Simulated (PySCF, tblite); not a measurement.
# C6H7BBrF: geometry, infrared bands and NMR shifts

What infrared bands and NMR shifts should C6H7BBrF (`C=C(C)[C@@H](Br)C#CBF`) show?

The runs use tblite 0.8.0 and PySCF 2.14.0, with density-fitted response routines of our own; the level of theory stands in each step. All values are computed, except where a source is named. Atoms count from 0, in the outputs and in this text.

## 1. The starting structure

16 atoms, charge 0, multiplicity 1; geometry from: force field or distance geometry start.

Bonds of the start (Å): C0–C1 1.35, C1–C2 1.49, C1–C3 1.52, C3–Br4 1.94, C3–C5 1.47, C5–C6 1.21, C6–B7 1.54, B7–F8 1.45, C0–H9 1.09, C0–H10 1.08, C2–H11 1.10, C2–H12 1.12, C2–H13 1.11, C3–H14 1.10, B7–H15 1.17.

## 2. Relaxing the molecule with GFN2-xTB

What the job is given:

```
{"job": {"kind": "relax", "xc": "GFN2-xTB", "basis": "xTB"}, "charge": 0, "multiplicity": 1}
C     -1.753200    -0.357500     0.770400
C     -1.119800     0.189600    -0.285300
C     -1.573900    -0.145600    -1.665900
C      0.064100     1.119000    -0.073700
Br    -0.462300     2.677200     0.958400
C      1.150300     0.416600     0.628200
C      2.050300    -0.150900     1.198900
B      3.191600    -0.877000     1.935200
F      2.897800    -2.031100     2.760600
H     -2.612900    -1.018800     0.624800
H     -1.454500    -0.143900     1.788200
H     -0.968700     0.363100    -2.436400
H     -2.642000     0.185800    -1.787400
H     -1.514500    -1.238400    -1.841800
H      0.455700     1.479500    -1.036500
H      4.284300    -0.458600     1.887100
```

On the command line:

```bash
OMP_NUM_THREADS=1 python probes_run.py task.json out
```

One launch serves the whole session: the jobs run in the order shown.

Log:

```text
step      E/eV     max force
  0    -718.58427    3.406
  1    -718.82394    2.392
  2    -718.78994    4.033
  3    -718.94631    0.616
  4    -718.96334    0.469
  5    -718.97725    0.309
  6    -718.98067    0.245
  7    -718.98367    0.130
  8    -718.98577    0.137
  9    -718.98717    0.110
 10    -718.98830    0.080
 11    -718.98944    0.095
 12    -718.99076    0.104
 13    -718.99195    0.088
 14    -718.99279    0.080
 15    -718.99330    0.062
 16    -718.99361    0.046
 17    -718.99381    0.033
 18    -718.99392    0.033
 19    -718.99401    0.032
 20    -718.99409    0.027
 21    -718.99415    0.020
 22    -718.99419    0.017
 23    -718.99423    0.017
 24    -718.99427    0.020
 25    -718.99431    0.019
 26    -718.99435    0.016
 27    -718.99438    0.014
 28    -718.99441    0.016
 29    -718.99446    0.022
 30    -718.99451    0.026
 31    -718.99456    0.023
 32    -718.99462    0.019
 33    -718.99469    0.022
 34    -718.99479    0.028
 35    -718.99490    0.032
 36    -718.99502    0.037
 37    -718.99516    0.033
 38    -718.99533    0.036
 39    -718.99558    0.043
 40    -718.99601    0.062
 41    -718.99671    0.105
 42    -718.99776    0.144
 43    -718.99934    0.160
 44    -719.00157    0.134
 45    -719.00407    0.139
 46    -719.00259    0.272
 47    -719.00740    0.154
 48    -719.00891    0.089
 49    -719.01121    0.162
 50    -719.01247    0.091
 51    -719.01449    0.081
 52    -719.01709    0.114
 53    -719.01850    0.079
 54    -719.01949    0.089
 55    -719.02155    0.130
 56    -719.02263    0.282
 57    -719.02600    0.203
 58    -719.02943    0.109
 59    -719.03337    0.131
 60    -719.03667    0.156
 61    -719.03910    0.359
 62    -719.04432    0.140
 63    -719.04714    0.159
 64    -719.04976    0.171
 65    -719.05204    0.095
 66    -719.05411    0.085
 67    -719.05542    0.136
 68    -719.05642    0.147
 69    -719.05723    0.059
 70    -719.05768    0.061
 71    -719.05810    0.057
 72    -719.05845    0.055
 73    -719.05887    0.067
 74    -719.05938    0.056
 75    -719.05992    0.072
 76    -719.06049    0.072
 77    -719.06108    0.072
 78    -719.06159    0.052
 79    -719.06195    0.035
 80    -719.06223    0.037
 81    -719.06252    0.038
 82    -719.06286    0.038
 83    -719.06321    0.044
 84    -719.06350    0.039
 85    -719.06373    0.041
 86    -719.06394    0.040
 87    -719.06428    0.044
 88    -719.06480    0.054
 89    -719.06539    0.064
 90    -719.06588    0.054
 91    -719.06627    0.053
 92    -719.06666    0.052
 93    -719.06717    0.054
 94    -719.06772    0.060
 95    -719.06826    0.070
 96    -719.06877    0.053
 97    -719.06927    0.060
 98    -719.06973    0.047
 99    -719.07012    0.048
100    -719.07045    0.044
101    -719.07081    0.043
102    -719.07119    0.054
103    -719.07153    0.042
104    -719.07176    0.031
105    -719.07192    0.028
106    -719.07202    0.031
107    -719.07211    0.029
108    -719.07220    0.024
109    -719.07235    0.032
110    -719.07259    0.037
111    -719.07289    0.054
112    -719.07321    0.051
113    -719.07353    0.043
114    -719.07391    0.050
115    -719.07433    0.055
116    -719.07494    0.091
117    -719.07564    0.078
118    -719.07663    0.077
119    -719.07742    0.092
120    -719.07917    0.133
121    -719.08118    0.144
122    -719.08428    0.113
123    -719.08446    0.252
124    -719.08730    0.112
125    -719.08884    0.067
126    -719.09252    0.153
127    -719.09544    0.147
128    -719.09867    0.121
129    -719.10042    0.124
130    -719.10144    0.089
131    -719.10210    0.071
132    -719.10286    0.072
133    -719.10415    0.097
134    -719.10594    0.104
135    -719.10809    0.095
136    -719.10968    0.098
137    -719.11069    0.097
138    -719.11153    0.083
139    -719.11230    0.071
140    -719.11311    0.059
141    -719.11352    0.051
142    -719.11413    0.062
143    -719.11452    0.062
144    -719.11495    0.058
145    -719.11546    0.070
146    -719.11617    0.070
147    -719.11683    0.051
148    -719.11735    0.045
149    -719.11772    0.048
150    -719.11809    0.040
151    -719.11844    0.045
152    -719.11878    0.046
153    -719.11906    0.034
154    -719.11927    0.030
155    -719.11935    0.021
156    -719.11940    0.024
157    -719.11942    0.021
158    -719.11944    0.015
159    -719.11945    0.014
160    -719.11948    0.015
161    -719.11952    0.016
162    -719.11957    0.019
163    -719.11964    0.021
164    -719.11973    0.022
165    -719.11980    0.024
166    -719.11986    0.019
167    -719.11990    0.011
168    -719.11992    0.006
```

Relaxation path: (not every step is listed) (the energy doesn't fall at every step)

```
step  energy from step 0 (eV)  largest force (eV/Å)
   0                   0.0000                3.4062
   1                  -0.2397                2.3916
   2                  -0.2057                4.0326
   3                  -0.3620                0.6159
   4                  -0.3791                0.4689
   5                  -0.3930                0.3094
   6                  -0.3964                0.2453
   7                  -0.3994                0.1304
   8                  -0.4015                0.1367
  23                  -0.4100                0.0167
  38                  -0.4111                0.0363
  53                  -0.4342                0.0793
  68                  -0.4722                0.1470
  83                  -0.4789                0.0443
  98                  -0.4855                0.0473
 113                  -0.4893                0.0432
 128                  -0.5144                0.1209
 143                  -0.5303                0.0625
 158                  -0.5352                0.0145
 163                  -0.5354                0.0211
 164                  -0.5355                0.0221
 165                  -0.5355                0.0239
 166                  -0.5356                0.0190
 167                  -0.5356                0.0106
 168                  -0.5357                0.0065
```

Distances of close pairs at the start and the end, largest changes first:

```
  bond  before (Å)  after (Å)  change (Å)
 B7–F8       1.449      1.316      -0.133
C3–Br4       1.942      2.030      +0.088
C2–H12       1.125      1.086      -0.039
 C3–C5       1.472      1.433      -0.039
 C6–B7       1.540      1.510      -0.030
 C0–C1       1.347      1.325      -0.022
 C1–C3       1.520      1.501      -0.019
 C0–H9       1.094      1.076      -0.018
```

The next job starts from the end point, and lists it.

## 3. Infrared spectrum with GFN2-xTB

What the job is given:

```
{"job": {"kind": "ir", "xc": "GFN2-xTB", "basis": "xTB"}, "charge": 0, "multiplicity": 1}
C     -1.498591    -0.588322     0.759110
C     -1.091407     0.041314    -0.333001
C     -1.944010     0.238348    -1.545987
C      0.277573     0.649433    -0.425952
Br     0.100044     2.654927    -0.165492
C      1.233889     0.155179     0.519843
C      2.049278    -0.216671     1.331837
B      3.062189    -0.698048     2.343062
F      3.230708    -1.991324     2.520337
H     -2.483628    -1.016966     0.821174
H     -0.864866    -0.703573     1.622059
H     -2.023575     1.299629    -1.782101
H     -2.941747    -0.158346    -1.382945
H     -1.503700    -0.264446    -2.407460
H      0.677528     0.574646    -1.441132
H      3.712717     0.033163     2.991429
```

Log:

```text
mode    cm-1     km/mol
  1      26.4      2.13
  2      44.5      0.48
  3      60.6      1.09
  4     100.7      0.73
  5     130.8      0.23
  6     145.7      1.21
  7     149.8      0.40
  8     227.8      1.43
  9     322.2      0.58
 10     332.3      6.05
 11     378.1      2.62
 12     445.4      4.10
 13     467.4      9.62
 14     531.0      6.50
 15     592.8      0.39
 16     714.3    100.57
 17     731.6      5.40
 18     786.1     21.83
 19     881.2      1.22
 20     908.5     24.40
 21     965.0      3.71
 22    1017.1     12.06
 23    1029.2     29.81
 24    1043.6      5.10
 25    1115.8     29.83
 26    1129.9     32.65
 27    1190.8      9.60
 28    1270.2    231.63
 29    1311.4    293.59
 30    1396.9      9.41
 31    1414.0      9.16
 32    1475.4      7.30
 33    1477.0      4.98
 34    1711.5      9.73
 35    2291.3    127.22
 36    2615.7    113.12
 37    2928.9      2.40
 38    2999.2     20.87
 39    3013.5     20.65
 40    3060.2     17.01
 41    3112.5      4.59
 42    3140.5     26.22
```

The strongest bands and the atoms that carry them (share of the mass-weighted mode):

```
cm⁻¹  km/mol                                atoms
 714   100.6                    H15 51 %, B7 37 %
1029    29.8                             H15 58 %
1116    29.8                             H14 87 %
1130    32.6  H14 34 %, B7 15 %, C6 15 %, C5 13 %
1270   231.6  C1 28 %, B7 25 %, C3 12 %, H14 11 %
1311   293.6                     B7 39 %, C3 20 %
2291   127.2                     C5 51 %, C6 48 %
2616   113.1                             H15 92 %
```

## 4. Shielding tensors: PBE0/pcSseg-1

Settings changed since step 3:

```diff
@@ -1,2 +1,2 @@
-{"job": {"kind": "ir", "xc": "GFN2-xTB", "basis": "xTB"}, "charge": 0, "multiplicity": 1}
+{"job": {"kind": "nmr", "xc": "PBE0", "basis": "pcSseg-1"}, "charge": 0, "multiplicity": 1}
 C     -1.498591    -0.588322     0.759110
```

Method: GIAO PBE0/pcSseg-1 NMR shielding, non-relativistic, gas phase.

Log:

```text
coarse grid: 66200 points
cycle   1  E = -2930.5631176766  dE = -1.066e-01  |g| = 8.955e-01  |ddm| = 4.360e+00
cycle   2  E = -2930.4782125027  dE =  8.491e-02  |g| = 9.559e-01  |ddm| = 1.356e+00
cycle   3  E = -2930.6164109573  dE = -1.382e-01  |g| = 3.620e-01  |ddm| = 1.021e+00
cycle   4  E = -2930.6420078923  dE = -2.560e-02  |g| = 1.501e-01  |ddm| = 4.059e-01
cycle   5  E = -2930.6472593446  dE = -5.251e-03  |g| = 3.235e-02  |ddm| = 1.276e-01
cycle   6  E = -2930.6474334293  dE = -1.741e-04  |g| = 8.035e-03  |ddm| = 2.738e-02
cycle   7  E = -2930.6474485460  dE = -1.512e-05  |g| = 2.244e-03  |ddm| = 1.008e-02
cycle   8  E = -2930.6474495715  dE = -1.026e-06  |g| = 1.006e-03  |ddm| = 3.056e-03
final grid: 140744 points
cycle   9  E = -2930.6473897942  dE =  3.647e-07  |g| = 1.666e-03  |ddm| = 6.030e-03
cycle  10  E = -2930.6473884359  dE =  1.358e-06  |g| = 2.892e-03  |ddm| = 4.302e-03
cycle  11  E = -2930.6473904526  dE = -2.017e-06  |g| = 2.398e-04  |ddm| = 2.714e-03
cycle  12  E = -2930.6473904656  dE = -1.302e-08  |g| = 6.018e-05  |ddm| = 2.314e-04
cycle  13  E = -2930.6473904665  dE = -9.031e-10  |g| = 1.078e-05  |ddm| = 5.716e-05
converged SCF energy = -2930.6473904665

GIAO shielding tensors (ppm)
atom      isotropic    diamagn.    paramagn.     s11        s22        s33       span
  0 C       59.609     253.176    -193.567    -44.969     68.936    154.859    199.828
  1 C       36.028     261.492    -225.463    -85.882     37.997    155.969    241.851
  2 C      162.896     244.312     -81.416    144.674    156.056    187.959     43.285
  3 C      132.467     242.349    -109.882    105.577    143.588    148.237     42.660
  4 Br    1696.354    3123.257   -1426.902    911.961   1161.324   3015.778   2103.818
  5 C       69.785     263.120    -193.334    -18.203    -13.002    240.561    258.764
  6 C       81.531     258.894    -177.363      5.018     11.635    227.940    222.922
  7 B       61.096     194.422    -133.325     21.108     66.108     96.073     74.965
  8 F      181.620     468.476    -286.857    -37.511     83.106    499.263    536.774
  9 H       26.062      30.504      -4.442     23.602     24.792     29.790      6.188
 10 H       25.679      31.985      -6.305     22.663     23.964     30.411      7.748
 11 H       29.140      27.808       1.332     23.727     31.045     32.649      8.922
 12 H       29.770      28.306       1.464     25.465     28.040     35.804     10.339
 13 H       29.986      28.236       1.750     25.926     27.919     36.113     10.187
 14 H       26.755      29.465      -2.710     23.039     25.017     32.209      9.170
 15 H       26.673      28.395      -1.722     24.522     25.818     29.679      5.157
```

It took 76 s on 1 thread of Intel Xeon Platinum 8259CL at 2.50GHz, shared host; peak memory 1.1 GiB.

Shifts follow as δ = σ(reference) − σ, with reference shieldings (ppm) from runs at the same level and on the same kind of geometry: ¹H TMS 31.72, ¹³C TMS 186.9, ¹⁹F CFCl3 170.9, ¹¹B BF3·OEt2 100.1, ⁷⁹Br HBr 2622. The references are single molecules in the gas phase, so shifts against H2O, NH3, PH3, H3PO4 or CFCl3 are not on the usual liquid scales and can be off by tens of ppm. Atoms listed in one row are averaged.

```
        atoms                                 environment  σ (ppm)  δ (ppm)  δ scaled to CDCl3
           C1             fully substituted alkene carbon     36.0    150.9              145.4
           C0                        terminal =CH2 carbon     59.6    127.3              122.3
           C5                               alkyne carbon     69.8    117.1              112.4
           C6                               alkyne carbon     81.5    105.4              100.9
           C3                 allylic sp3 CH bonded to Br    132.5     54.5               36.4
           C2                       allylic methyl carbon    162.9     24.0               21.5
          H10          hydrogen on a terminal =CH2 carbon    25.68     6.04               5.80
           H9          hydrogen on a terminal =CH2 carbon    26.06     5.66               5.44
          H15          hydrogen on a boron bonded to C, F    26.67     5.04                  –
          H14  hydrogen on an allylic sp3 CH bonded to Br    26.75     4.96               4.78
H11, H12, H13        hydrogen on an allylic methyl carbon    29.63     2.09               2.07
          Br4                         bromine bonded to C     1696      926                  –
           B7                     boron bonded to C, F, H     61.1     39.0                  –
           F8                        fluorine bonded to B    181.6    -10.7                  –
```

The scaled column applies a straight-line fit of computed shieldings to shifts measured in CDCl3, with any fitted terms for Cl, Br or S neighbours, and one for carbons that bear F (root-mean-square error 0.16 ppm for H, 1.9 ppm for C).

Charges from the same density, by scheme (e):

```
atoms  Mulliken    IAO  Hirshfeld  ESP fit
   C0     -0.01  -0.30      -0.09    -0.63
   C1     -0.38   0.03       0.01     0.57
   C2     -0.13  -0.43      -0.12    -0.57
   C3     -0.34  -0.14       0.02    -0.86
  Br4     -0.11  -0.08      -0.05    -0.02
   C5      0.29   0.03      -0.01     0.42
   C6     -0.27  -0.18      -0.12    -0.53
   B7      0.46   0.40       0.24     0.72
   F8     -0.27  -0.29      -0.12    -0.29
```

Mayer bond orders: C0–C1 1.97, C1–C2 1.05, C1–C3 0.96, C3–Br4 1.06, C3–C5 0.90, C5–C6 2.41, C6–B7 1.10, B7–F8 1.17.

Orbitals, density, ELF and potential are computed afterwards from the orbital file.

Frontier orbitals at PBE0/pcSseg-1, with the share of their density that lies nearest to each atom:

```
orbital  energy (eV)                           lies on
   HOMO        -7.73  C0, C1 about 27 % each; Br4 28 %
   LUMO        -1.95        B7 28 %; C5 18 %; Br4 12 %
```

ELF in a plane through or near 7 of the atoms.

Ten even steps from '0' (0.00) to '9' (1.00):
```
0000000000000000000000000000
0000000000000000000000000000
0000000000000000000000000000
0000000000000122100000000000
0000000000000112210000000000
0000000002100011000010000000
0000330014531353001881000000
0007995256867515108996000000
0009998574825656228995000000
0006992393754679483561000000
0000463295885132485786000000
0000024246530148634999300000
0000134102202764611999200000
0000122000007974870164000000
0000000000006757993000000000
0000000000000105996000000000
0000000000000002771000000000
0000000000000000000000000000
0000000000000000000000000000
0000000000000000000000000000
```
The map spans 14.4 Å across and 9.7 Å up, centred on the molecule. Atoms in the plane (x, y in Å): C1 (1.2, -0.2), C3 (0.2, 0.9), C5 (-1.1, 0.6), C6 (-2.3, 0.3), B7 (-3.8, 0.0), H11 (3.0, 0.9), H12 (3.3, -0.8).

On the surface of density 0.002 e/bohr³ the electrostatic potential runs from -0.73 V near F8 to 1.44 V near B7.

## 5. Summary of results

```
                                                              quantity                                       value
                             strongest single infrared mode (GFN2-xTB)                       1311 cm⁻¹, 294 km/mol
                                          zero-point energy (GFN2-xTB)                               69.6 kcal/mol
                                ¹³C shifts against TMS (PBE0/pcSseg-1)  150.9, 127.3, 117.1, 105.4, 54.5, 24.0 ppm
¹H shifts against TMS (PBE0/pcSseg-1, means over atoms taken as alike)            6.04, 5.66, 5.04, 4.96, 2.09 ppm
                               ⁷⁹Br shifts against HBr (PBE0/pcSseg-1)                                     926 ppm
                           ¹¹B shifts against BF3·OEt2 (PBE0/pcSseg-1)                                    39.0 ppm
                              ¹⁹F shifts against CFCl3 (PBE0/pcSseg-1)                                   -10.7 ppm
                                 surface potential, least and greatest                          -0.73 V and 1.44 V
```

**Reading.** The optimisation took 168 steps and gained 0.536 eV; among the close pairs (by a distance rule), B7–F8 changed most, from 1.449 to 1.316 Å. No mode is imaginary among the 42: a minimum at this level. The strongest single mode, at 1311 cm⁻¹, is spread over many atoms; the largest shares are those of B7, C3. Unscaled tight-binding wavenumbers are off by several per cent, some by more. Its intensities can rank the bands wrongly. C3 stands next to heavy halogen, whose spin-orbit shielding this run leaves out, so the computed shift lies too far downfield, most of all for carbon beside Br or I. The most deshielded carbon is C1 (fully substituted alkene carbon), at 150.9 ppm: as expected for a trigonal carbon in a double bond. At PBE0/pcSseg-1: Shielding is most anisotropic at Br4 (span 2104 ppm, paramagnetic term -1427 ppm). By nearest atom (PBE0/pcSseg-1), the HOMO sits on C0, C1 about 27 % each; Br4 28 % and the LUMO on B7 28 %; C5 18 %. Spin-orbit coupling is left out, which matters for shieldings and couplings at and beside the heavy atoms.
